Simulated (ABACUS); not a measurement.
**ZrB under changes of volume**

One of the cells (12.568 Å³/atom); the others are scaled copies at fixed shape and fractional positions:

```
Zr B
1.0
     0.00000    2.32500    2.32500
     2.32500    0.00000    2.32500
     2.32500    2.32500    0.00000
Zr B
1 1
Direct
  0.00000 0.00000 0.00000
  0.50000 0.50000 0.50000
```

```yaml
Program: ABACUS 3.10.1
Functional: PBE
Potentials_or_basis: PseudoDojo NC SR 0.4.1 PBE standard
Cutoff: 1361 eV
Density_cutoff: 5442 eV
Basis: TZDP LCAO (the cutoffs set its grid)
k_mesh: 10 × 10 × 10
Occupations: fermi-dirac, width 0.05 eV
Spin: no spin polarisation
```

```tsv
volume (Å³/atom)	energy over the lowest point (meV/atom)	pressure (GPa)
11.814	334.07	54.2
12.065	?	?
12.317	185.78	40.8
12.568	126.65	34.8
12.819	76.48	29.4
13.071	34.49	24.4
13.322	0.00	19.8
```

Task: What does the run at 12.065 Å³/atom give?

Result: Energy over the lowest point 254.65 meV/atom; pressure 47.2 GPa.

Worked out: A Birch-Murnaghan fit of order 3 (a polynomial in V^(-2/3)) to the other rows has no minimum within the range. It gives 254.77 meV/atom at 12.065 Å³/atom, against the run's 254.65, and -dE/dV = 47.2 GPa, against 47.2.

Energies are extrapolated to zero smearing.

Caveats: the atomic orbitals were generated for these runs and aren't a published set; the basis of atomic orbitals isn't converged, which shifts pressures, moduli and gaps.

Timing: 7 timed runs behind this (PBE equation of state; inputs of 2 atoms) took 17 to 25 s of wall time each (median 20 s), on 4 MPI ranks of AMD EPYC 7B13 (Zen 3). Launch command: `OMP_NUM_THREADS=1 mpirun -np 4 abacus > log`. The hosts were shared with other jobs.
